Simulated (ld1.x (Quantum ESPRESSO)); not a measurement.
# Curium: generating and testing an ultrasoft potential

Do these settings give a usable potential? It is generated, then checked for transferability, scattering, ghosts and hardness.

The numbers are computed with ld1.x (Quantum ESPRESSO) 7.5 (PBE, scalar-relativistic, spin-unpolarised reference atom).

### Step 1. Settings

Typed settings, in words:

| Item | Value |
| --- | --- |
| element | curium (Cm, Z = 96) |
| type | ultrasoft |
| frozen core | [Xe] 4f14 5d10 |
| valence charge | 18 |
| reference configuration | 5f7 6s2 6p6 6d1 7s1.75 7p0.25 |
| partial waves | 6s (bound): rcut 1.90, rcutus 2.20 bohr; 7s (bound): rcut 1.90, rcutus 2.20 bohr; 6p (bound): rcut 2.75, rcutus 2.95 bohr; 7p (bound): rcut 2.75, rcutus 2.95 bohr; 6d (bound): rcut 3.90, rcutus 4.50 bohr; 6d channel at 2.8 Ry: rcut 3.90, rcutus 4.50 bohr; 5f (bound): rcut 1.30, rcutus 1.45 bohr; 5f channel at 0.05 Ry: rcut 1.30, rcutus 1.45 bohr |
| local potential | all-electron potential smoothed inside 3.15 bohr (lloc = -2) |
| core correction | not asked for |
| augmentation charge | PSQ, radius 1.20 bohr |

An earlier all-electron run gives the scale for the radii.

All-electron outer shells of the reference configuration (PBE, scalar-relativistic, ld1.x):

```json
{"shell": "5p", "level (eV)": "-247.90", "outermost node (bohr)": "0.38", "outermost maximum (bohr)": "0.65"}
{"shell": "5d", "level (eV)": "-121.45", "outermost node (bohr)": "0.40", "outermost maximum (bohr)": "0.73"}
{"shell": "6s", "level (eV)": "-56.47", "outermost node (bohr)": "0.72", "outermost maximum (bohr)": "1.23"}
{"shell": "6p", "level (eV)": "-26.36", "outermost node (bohr)": "0.82", "outermost maximum (bohr)": "1.49"}
{"shell": "5f", "level (eV)": "-7.21", "outermost node (bohr)": "0.40", "outermost maximum (bohr)": "0.91"}
{"shell": "7s", "level (eV)": "-4.79", "outermost node (bohr)": "1.60", "outermost maximum (bohr)": "3.23"}
{"shell": "6d", "level (eV)": "-2.32", "outermost node (bohr)": "0.98", "outermost maximum (bohr)": "2.25"}
{"shell": "7p", "level (eV)": "-1.31", "outermost node (bohr)": "2.06", "outermost maximum (bohr)": "4.76"}
```

### Step 2. Generating the potential

Cm.in

```
 &input
   title='Cm', zed=96., rel=1, dft='PBE', iswitch=3,
   config='[Rn] 5f7 6d1 7s1.75 7p0.25',
   nld=4, rlderiv=4.90, eminld=-6.0, emaxld=5.0, deld=0.02
 /
 &inputp
   pseudotype=3, tm=.true., lloc=-2, rcloc=3.15,
   nlcc=.false.,
   which_augfun='PSQ', rmatch_augfun=1.20,
   file_pseudopw='Cm.UPF', file_wfcaegen='ae.wfc', file_wfcncgen='nc.wfc', file_beta='beta', file_chi='chi', file_wfcusgen='us.wfc'
 /
8
6S  1  0   2.00   0.00  1.90  2.20  0.0
7S  2  0   1.75   0.00  1.90  2.20  0.0
6P  2  1   6.00   0.00  2.75  2.95  0.0
7P  3  1   0.25   0.00  2.75  2.95  0.0
6D  3  2   1.00   0.00  3.90  4.50  0.0
6D  3  2   0.00   2.80  3.90  4.50  0.0
5F  4  3   7.00   0.00  1.30  1.45  0.0
5F  4  3   0.00   0.05  1.30  1.45  0.0
 &test
   configts(1)='5f7 6s2 6p6 6d1 7s1.75 7p0.25'
 /
```

Started as:

```
$ ld1.x < Cm.in > Cm.out
```

The output, Cm.out (without the banner and most projector matrices):

```text
     Program LD1 v.7.5
     --------------------------- All-electron run ----------------------------

     Cm
     scalar relativistic calculation

     atomic number is 96.00
     dft =PBE   lsd =0 sic =0 latt =0  beta=0.20 tr2=1.0E-14
     Exchange-correlation= PBE
                           (   1   4   3   4   0   0   0)
     mesh =1295 r(mesh) = 100.54967 a.u. xmin = -7.00 dx = 0.01250
     1 Ry =  13.60569312 eV, c = 137.03599908

     n l     nl                  e(Ry)          e(Ha)          e(eV)
     1 0     1S 1( 2.00)     -9480.3154     -4740.1577   -128986.2619
     2 0     2S 1( 2.00)     -1802.2217      -901.1108    -24520.4748
     2 1     2P 1( 6.00)     -1471.8036      -735.9018    -20024.9076
     3 0     3S 1( 2.00)      -461.4681      -230.7341     -6278.5936
     3 1     3P 1( 6.00)      -370.7649      -185.3825     -5044.5140
     4 0     4S 1( 2.00)      -120.7401       -60.3701     -1642.7528
     4 1     4P 1( 6.00)       -91.1936       -45.5968     -1240.7520
     3 2     3D 1(10.00)      -297.6955      -148.8477     -4050.3534
     5 0     5S 1( 2.00)       -27.5422       -13.7711      -374.7311
     5 1     5P 1( 6.00)       -18.2203        -9.1102      -247.9001
     4 2     4D 1(10.00)       -63.4029       -31.7015      -862.6405
     6 0     6S 1( 2.00)        -4.1502        -2.0751       -56.4668
     5 2     5D 1(10.00)        -8.9266        -4.4633      -121.4519
     4 3     4F 1(14.00)       -34.5974       -17.2987      -470.7217
     6 1     6P 1( 6.00)        -1.9375        -0.9688       -26.3612
     5 3     5F 1( 7.00)        -0.5298        -0.2649        -7.2084
     6 2     6D 1( 1.00)        -0.1706        -0.0853        -2.3210
     7 0     7S 1( 1.75)        -0.3518        -0.1759        -4.7866
     7 1     7P 1( 0.25)        -0.0960        -0.0480        -1.3063

     final scf error:  4.2E-15 reached in  28 iterations

     Etot =  -62451.254293 Ry,  -31225.627146 Ha, -849692.601055 eV

     Ekin =   75031.772678 Ry,   37515.886339 Ha, 1020859.273527 eV
     Encl = -159524.236604 Ry,  -79762.118302 Ha,-2170437.808918 eV
     Eh   =   23061.182321 Ry,   11530.591160 Ha,  313763.369713 eV
     Exc  =   -1019.972687 Ry,    -509.986344 Ha,  -13877.435377 eV

     normalization and overlap integrals

     s(1S/1S) =  1.000000  <r> =   0.0128  <r2> =    0.0002  r(max) =   0.0075
     s(2S/2S) =  1.000000  <r> =   0.0536  <r2> =    0.0034  r(max) =   0.0450
     s(2P/2P) =  1.000000  <r> =   0.0506  <r2> =    0.0031  r(max) =   0.0392
     s(3S/3S) =  1.000000  <r> =   0.1385  <r2> =    0.0220  r(max) =   0.1285
     s(3P/3P) =  1.000000  <r> =   0.1439  <r2> =    0.0240  r(max) =   0.1318
     s(4S/4S) =  1.000000  <r> =   0.2986  <r2> =    0.1006  r(max) =   0.2860
     s(4P/4P) =  1.000000  <r> =   0.3237  <r2> =    0.1189  r(max) =   0.3082
     s(3D/3D) =  1.000000  <r> =   0.1312  <r2> =    0.0201  r(max) =   0.1079
     s(5S/5S) =  1.000000  <r> =   0.6128  <r2> =    0.4196  r(max) =   0.5831
     s(5P/5P) =  1.000000  <r> =   0.6923  <r2> =    0.5377  r(max) =   0.6526
     s(4D/4D) =  1.000000  <r> =   0.3351  <r2> =    0.1291  r(max) =   0.3082
     s(6S/6S) =  1.000000  <r> =   1.3433  <r2> =    2.0161  r(max) =   1.2345
     s(5D/5D) =  1.000000  <r> =   0.8043  <r2> =    0.7343  r(max) =   0.7303
     s(4F/4F) =  1.000000  <r> =   0.3275  <r2> =    0.1250  r(max) =   0.2653
     s(6P/6P) =  1.000000  <r> =   1.6810  <r2> =    3.1858  r(max) =   1.4891
     s(5F/5F) =  1.000000  <r> =   1.2294  <r2> =    1.8700  r(max) =   0.9145
     s(6D/6D) =  1.000000  <r> =   3.1537  <r2> =   12.1536  r(max) =   2.2494
     s(7S/7S) =  1.000000  <r> =   3.8009  <r2> =   16.3842  r(max) =   3.2322
     s(7P/7P) =  1.000000  <r> =   5.9354  <r2> =   40.7844  r(max) =   4.7619

     ------------------------ End of All-electron run ------------------------

     --------------------- Generating US pseudopotential ---------------------

      Generating local potential from pseudized AE potential:
      Matching radius rcloc =   3.1500
      Enforcing V''(0)=0 (lloc=-2)

      Local pseudo, rcloc= 3.113 Estimated cut-off energy=     3.43 Ry
      Wfc-us  6S rcutus= 2.194  Estimated cut-off energy=    11.68 Ry
      Wfc-us  7S rcutus= 2.194  Estimated cut-off energy=    23.42 Ry
      Wfc-us  6P rcutus= 2.961  Estimated cut-off energy=    10.00 Ry
      Wfc-us  7P rcutus= 2.961  Estimated cut-off energy=    18.64 Ry
      Wfc-us  6D rcutus= 4.530  Estimated cut-off energy=     5.73 Ry
      Wfc-us  6D rcutus= 4.530  Estimated cut-off energy=     9.88 Ry
      Wfc-us  5F rcutus= 1.434  Estimated cut-off energy=    76.73 Ry
      Wfc-us  5F rcutus= 1.434  Estimated cut-off energy=    79.71 Ry

     Q pseudized with Bessel functions
     Expected ecutrho=     415.3392 due to l1=  3   l2=  3

     ------------------- End of pseudopotential generation -------------------

     [... the all-electron block is printed once more ...]


     Computing logarithmic derivative in   4.91318
     Computing logarithmic derivative in   4.91318
     Computing the partial wave expansion
     R is outside the sphere for l=    0 j= 0.00
     R is outside the sphere for l=    0 j= 0.00
     R is outside the sphere for l=    1 j= 0.00
     R is outside the sphere for l=    1 j= 0.00
     R is outside the sphere for l=    2 j= 0.00
     R is outside the sphere for l=    2 j= 0.00
     R is outside the sphere for l=    3 j= 0.00
     R is outside the sphere for l=    3 j= 0.00

     ---------------------- Testing the pseudopotential ----------------------

     Cm
     scalar relativistic calculation

     atomic number is 96.00   valence charge is 18.00
     dft =PBE   lsd =0 sic =0 latt =0  beta=0.20 tr2=1.0E-14
     mesh =1295 r(mesh) = 100.54967 xmin = -7.00 dx = 0.01250

     n l     nl             e AE (Ry)        e PS (Ry)    De AE-PS (Ry)
     4 3     5F   1( 7.00)       -0.52981       -0.52977       -0.00004
     1 0     6S   1( 2.00)       -4.15023       -4.15020       -0.00003
     2 1     6P   1( 6.00)       -1.93752       -1.93749       -0.00003
     3 2     6D   1( 1.00)       -0.17059       -0.17058       -0.00001
     2 0     7S   1( 1.75)       -0.35181       -0.35180       -0.00000
     3 1     7P   1( 0.25)       -0.09601       -0.09601       -0.00000

     eps = 9.8E-15  iter =  5

     Etot =  -62451.254293 Ry,  -31225.627146 Ha, -849692.601055 eV
     Etotps =  -191.411076 Ry,     -95.705538 Ha,   -2604.280357 eV

     Ekin =      78.674363 Ry,      39.337181 Ha,    1070.419237 eV
     Encl =    -353.089790 Ry,    -176.544895 Ha,   -4804.031330 eV
     Ehrt =     172.910902 Ry,      86.455451 Ha,    2352.572666 eV
     Ecxc =     -19.673045 Ry,      -9.836522 Ha,    -267.665408 eV
     Epseu=     -70.233505 Ry,     -35.116753 Ha,    -955.575521 eV

     ---------------------- End of pseudopotential test ----------------------
```

Wall time 2.2 s (1 thread of Neoverse-V1, shared host). This counts the later configuration tests of the new file too.

All-electron and pseudo partial waves u(r) = r·R(r), from the program's wave files:

| r (bohr) | 7p AE | 7p PS | 5f AE | 5f PS |
| --- | --- | --- | --- | --- |
| 0.225 | 0.0701 | 0.0483 | -0.4960 | 0.0120 |
| 0.450 | -0.0763 | 0.1757 | 0.1917 | 0.1475 |
| 0.675 | -0.0770 | 0.3363 | 0.8062 | 0.4803 |
| 0.900 | 0.0631 | 0.4737 | 0.9712 | 0.8103 |
| 1.125 | 0.1623 | 0.5415 | 0.9100 | 0.8938 |
| 1.350 | 0.1854 | 0.5193 | 0.7788 | 0.7792 |
| 1.575 | 0.1523 | 0.4169 | 0.6412 | 0.6412 |
| 1.800 | 0.0881 | 0.2666 | 0.5189 | 0.5189 |
| 2.025 | 0.0111 | 0.1079 | 0.4171 | 0.4171 |
| 2.250 | -0.0675 | -0.0291 | 0.3348 | 0.3348 |
| 2.475 | -0.1414 | -0.1324 | 0.2692 | 0.2692 |
| 2.700 | -0.2078 | -0.2072 | 0.2171 | 0.2171 |
| 2.925 | -0.2656 | -0.2656 | 0.1758 | 0.1758 |
| 3.150 | -0.3146 | -0.3146 | 0.1430 | 0.1430 |
| 3.375 | -0.3551 | -0.3551 | 0.1168 | 0.1168 |
| 3.600 | -0.3876 | -0.3876 | 0.0958 | 0.0958 |
| 3.825 | -0.4127 | -0.4127 | 0.0788 | 0.0788 |
| 4.050 | -0.4311 | -0.4311 | 0.0650 | 0.0650 |
| 4.275 | -0.4434 | -0.4434 | 0.0537 | 0.0537 |
| 4.500 | -0.4506 | -0.4506 | 0.0444 | 0.0444 |
| 4.725 | -0.4532 | -0.4532 | 0.0368 | 0.0368 |
| 4.950 | -0.4520 | -0.4520 | 0.0306 | 0.0306 |
| 5.175 | -0.4475 | -0.4475 | 0.0254 | 0.0254 |
| 5.400 | -0.4406 | -0.4406 | 0.0212 | 0.0212 |
| 5.625 | -0.4315 | -0.4315 | 0.0176 | 0.0176 |
| 5.850 | -0.4208 | -0.4208 | 0.0147 | 0.0147 |

### Step 3. Transferability test

Cm.test.in

```
 &input
   title='Cm', zed=96., rel=1, dft='PBE', iswitch=2,
   config='[Rn] 5f7 6d1 7s1.75 7p0.25'
 /
 &test
   file_pseudo='Cm.UPF', nconf=8,
   configts(1)='5f7 6s2 6p6 6d1 7s1.75 7p0.25',
   configts(2)='5f7 6s2 6p6 6d1 7s2 7p0',
   configts(3)='5f7 6s2 6p6 6d1 7s1 7p0',
   configts(4)='5f7 6s2 6p6 6d1 7s0 7p0',
   configts(5)='5f7 6s2 6p6 6d1 7s0 7p2',
   configts(6)='5f7 6s2 6p6 6d1 7s1.5 7p0',
   configts(7)='5f8 6s2 6p6 6d0 7s1 7p0',
   configts(8)='5f7 6s2 6p5 6d1 7s2 7p0'
 /
```

Started as:

```
$ ld1.x < Cm.test.in > Cm.test.out
```

Cm.test.out, the pseudopotential blocks, each with the warnings that came before it:

```text
     ---------------------- Testing the pseudopotential ----------------------

     Cm
     scalar relativistic calculation

     atomic number is 96.00   valence charge is 18.00
     dft =PBE   lsd =0 sic =0 latt =0  beta=0.20 tr2=1.0E-14
     mesh =1295 r(mesh) = 100.54967 xmin = -7.00 dx = 0.01250

     n l     nl             e AE (Ry)        e PS (Ry)    De AE-PS (Ry)
     4 3     5F   1( 7.00)       -0.52981       -0.52977       -0.00004
     1 0     6S   1( 2.00)       -4.15023       -4.15020       -0.00003
     2 1     6P   1( 6.00)       -1.93752       -1.93749       -0.00003
     3 2     6D   1( 1.00)       -0.17059       -0.17058       -0.00001
     2 0     7S   1( 1.75)       -0.35181       -0.35180       -0.00000
     3 1     7P   1( 0.25)       -0.09601       -0.09601       -0.00000

     eps = 9.8E-15  iter =  5

     Etot =  -62451.254293 Ry,  -31225.627146 Ha, -849692.601051 eV
     Etotps =  -191.411076 Ry,     -95.705538 Ha,   -2604.280356 eV

     Ekin =      78.674363 Ry,      39.337181 Ha,    1070.419237 eV
     Encl =    -353.089790 Ry,    -176.544895 Ha,   -4804.031330 eV
     Ehrt =     172.910902 Ry,      86.455451 Ha,    2352.572666 eV
     Ecxc =     -19.673045 Ry,      -9.836522 Ha,    -267.665408 eV
     Epseu=     -70.233505 Ry,     -35.116753 Ha,    -955.575521 eV

     ---------------------- End of pseudopotential test ----------------------

     ---------------------- Testing the pseudopotential ----------------------

     Cm
     scalar relativistic calculation

     atomic number is 96.00   valence charge is 18.00
     dft =PBE   lsd =0 sic =0 latt =0  beta=0.20 tr2=1.0E-14
     mesh =1295 r(mesh) = 100.54967 xmin = -7.00 dx = 0.01250

     n l     nl             e AE (Ry)        e PS (Ry)    De AE-PS (Ry)
     4 3     5F   1( 7.00)       -0.49976       -0.49894       -0.00081
     1 0     6S   1( 2.00)       -4.11977       -4.11898       -0.00079
     2 1     6P   1( 6.00)       -1.90726       -1.90674       -0.00053
     3 2     6D   1( 1.00)       -0.14747       -0.14707       -0.00041
     2 0     7S   1( 2.00)       -0.33269       -0.33236       -0.00033
     3 1     7P   1( 0.00)       -0.08176       -0.08163       -0.00013

     eps = 5.5E-15  iter = 16

     Etot =  -62451.317564 Ry,  -31225.658782 Ha, -849693.461907 eV
     Etotps =  -191.474355 Ry,     -95.737177 Ha,   -2605.141315 eV
     dEtot_ae =      -0.063272 Ry
     dEtot_ps =      -0.063279 Ry,   Delta E=       0.000008 Ry

     Ekin =      78.578964 Ry,      39.289482 Ha,    1069.121268 eV
     Encl =    -353.656349 Ry,    -176.828174 Ha,   -4811.739750 eV
     Ehrt =     173.446000 Ry,      86.723000 Ha,    2359.853050 eV
     Ecxc =     -19.703695 Ry,      -9.851847 Ha,    -268.082425 eV
     Epseu=     -70.139275 Ry,     -35.069638 Ha,    -954.293458 eV

     ---------------------- End of pseudopotential test ----------------------

     Warning: n=1, l=0 expected 0 nodes, found 1
     Warning: n=4, l=3 expected 0 nodes, found 1
     ---------------------- Testing the pseudopotential ----------------------

     Cm
     scalar relativistic calculation

     atomic number is 96.00   valence charge is 18.00
     dft =PBE   lsd =0 sic =0 latt =0  beta=0.20 tr2=1.0E-14
     mesh =1295 r(mesh) = 100.54967 xmin = -7.00 dx = 0.01250

     n l     nl             e AE (Ry)        e PS (Ry)    De AE-PS (Ry)
     4 3     5F   1( 7.00)       -0.97118       -0.97659        0.00541  !
     1 0     6S   1( 2.00)       -4.59271       -4.59806        0.00534  !
     2 1     6P   1( 6.00)       -2.37968       -2.38372        0.00405
     3 2     6D   1( 1.00)       -0.57550       -0.57754        0.00204
     2 0     7S   1( 1.00)       -0.72665       -0.72931        0.00266
     3 1     7P   1( 0.00)       -0.40269       -0.40441        0.00173

     eps = 7.7E-15  iter = 15

     Etot =  -62450.792676 Ry,  -31225.396338 Ha, -849686.320443 eV
     Etotps =  -190.948109 Ry,     -95.474054 Ha,   -2597.981369 eV
     dEtot_ae =       0.461616 Ry
     dEtot_ps =       0.462967 Ry,   Delta E=      -0.001351 Ry

     Ekin =      77.727593 Ry,      38.863797 Ha,    1057.537783 eV
     Encl =    -345.015251 Ry,    -172.507626 Ha,   -4694.171631 eV
     Ehrt =     165.161104 Ry,      82.580552 Ha,    2247.131303 eV
     Ecxc =     -19.389470 Ry,      -9.694735 Ha,    -263.807181 eV
     Epseu=     -69.432085 Ry,     -34.716043 Ha,    -944.671644 eV

     ---------------------- End of pseudopotential test ----------------------
```

5 tests gave no usable energy difference (5f7 6s2 6p6 6d1 7s0 7p0; 5f7 6s2 6p6 6d1 7s0 7p2; 5f7 6s2 6p6 6d1 7s1.5 7p0; 5f8 6s2 6p6 6d0 7s1 7p0; others); the test run stopped with "negative rho".

Energies count from the reference configuration 5f7 6s2 6p6 6d1 7s1.75 7p0.25; the error is all-electron less pseudo. A star marks tests that logged a warning.

| valence configuration | charge | ΔE all-electron (eV) | error AE − PS (meV) |
| --- | --- | --- | --- |
| 5f7 6s2 6p6 6d1 7s2 7p0 | 0 | -0.861 | +0.1 |
| 5f7 6s2 6p6 6d1 7s1 7p0 * | +1 | 6.281 | -18 |

### Step 4. Does it scatter like the atom?

Taken from the files of the generation run. The phase is arctan(r·u′/u) with u = r·R, unwrapped, with energies in Ry. A pole is an energy at which the radial function vanishes at the test radius. The pseudo phase is shifted by a multiple of π to meet the all-electron one at the reference energy. Levels narrower than the energy grid can be missing from the poles. The last column is the largest difference on the grid between −1 and +1 Ry.

```tsv
channel	radius (bohr)	reference (Ry)	poles AE	poles PS	window around the reference with phases within 0.05 rad (Ry)	largest difference near zero (rad)
s	4.91	-0.35	-0.10, 2.15	-0.10, 2.15	below 3.6	0.001
p	4.91	-0.10	-1.93, 0.54, 3.08	-1.93, 0.54, 2.99	below 1.5	0.001
d	4.91	-0.17	-0.06, 1.63, 4.51	-0.05, 1.89, 4.99	-0.2 to 0.1	1.660
f	4.91	-0.53	-0.53, 1.25, 3.41	-0.53, 1.25, 3.50	below 2.0	0.001
```

Phases (rad) along the scan:

```csv
E (Ry),d AE,d PS,f AE,f PS
-6.00,1.487,1.488,1.489,1.489
-5.48,1.483,1.484,1.486,1.486
-4.96,1.479,1.479,1.481,1.481
-4.44,1.474,1.474,1.476,1.476
-3.92,1.467,1.468,1.471,1.471
-3.40,1.459,1.460,1.464,1.464
-2.88,1.450,1.451,1.455,1.455
-2.36,1.436,1.438,1.444,1.444
-1.84,1.418,1.421,1.429,1.429
-1.32,1.388,1.394,1.407,1.407
-0.80,1.326,1.339,1.371,1.371
-0.28,0.771,0.828,-1.838,-1.838
0.24,-1.879,-1.780,-2.119,-2.119
0.76,-3.918,-2.258,-4.330,-4.329
1.28,-4.617,-4.391,-4.724,-4.723
1.80,-4.746,-4.688,-4.935,-4.928
2.32,-4.868,-4.843,-7.175,-7.057
2.84,-5.570,-5.568,-7.749,-7.736
3.36,-7.632,-7.590,-7.847,-7.836
3.88,-7.785,-7.752,-7.917,-7.898
4.40,-7.844,-7.811,-8.042,-7.981
4.92,-7.889,-7.849,-9.881,-8.318
```

### Step 5. Plane-wave convergence, by spherical Bessel functions

This step uses the generator's waves and projectors in a separate script. Basis: spherical Bessel functions vanishing at 20 bohr, q² up to the cutoff; potential fixed at the reference.

All-electron valence levels (Ry): 6s -4.1502, 7s -0.3518, 6p -1.9375, 7p -0.0960, 6d -0.1706, 5f -0.5298. The lowest levels of each channel (Ry) by cutoff; the last column sums, over occupied levels, occupation times the distance from the level at 400 Ry. A positive value at high cutoff is not a bound level.

```csv
cutoff (Ry),s #1,s #2,p #1,p #2,d #1,f #1,Σ f·Δε (mRy)
8,-4.1281,-0.3174,-1.9352,-0.0754,-0.1706,0.0828,4412.4
15,-4.1497,-0.3475,-1.9374,-0.0955,-0.1706,0.0827,4297.7
25,-4.1502,-0.3517,-1.9375,-0.0959,-0.1706,0.0826,4287.6
40,-4.1502,-0.3518,-1.9375,-0.0959,-0.1706,-0.2605,1885.7
60,-4.1502,-0.3518,-1.9375,-0.0959,-0.1706,-0.5220,55.0
90,-4.1502,-0.3518,-1.9375,-0.0960,-0.1706,-0.5288,7.9
120,-4.1502,-0.3518,-1.9375,-0.0960,-0.1706,-0.5297,1.3
140,-4.1502,-0.3518,-1.9375,-0.0960,-0.1706,-0.5298,0.9
180,-4.1502,-0.3518,-1.9375,-0.0960,-0.1706,-0.5299,0.3
400,-4.1502,-0.3518,-1.9375,-0.0960,-0.1706,-0.5299,0.0
```

The sum stays within 10 mRy from 90 Ry and within 1 mRy from 140 Ry. The sum leaves out empty levels, which can need more. Ghost test: no level below the all-electron spectrum of its channel (s, p, d, f tested).

### Step 6. Outcome

```
                                                quantity                                                                                 value
               cutoffs for 10 and 1 mRy, occupied levels                                                                      90 Ry and 140 Ry
                                            bound ghosts                                                                            none found
                            largest test error (AE − PS)  -18 meV, for 5f7 6s2 6p6 6d1 7s1 7p0 (this test logged a warning) (5 tests unsolved)
largest phase difference near zero energy, channels read                                                                             1.660 rad
         lowest eigenvalue of the overlap (Bessel basis)                                                                             0.071 (p)
               density cutoff estimated by the generator                                                                                415 Ry
```

**Reading.** The worst unpolarised test, 5f7 6s2 6p6 6d1 7s1 7p0, is off by 18 meV on 6.3 eV; by total energies transferability rates as good where solved. The test run broke off, so later configurations gave nothing; the verdict rests on few tests. The potential is hard: the looser tolerance needs 90 Ry. The slowest occupied level is 5f: taken alone it needs 100 Ry to come within 1 mRy, against 18 Ry for 7s. No bound ghost shows below the valence levels. Of the channels read, d scatters worst near zero energy, by up to 1.66 rad.
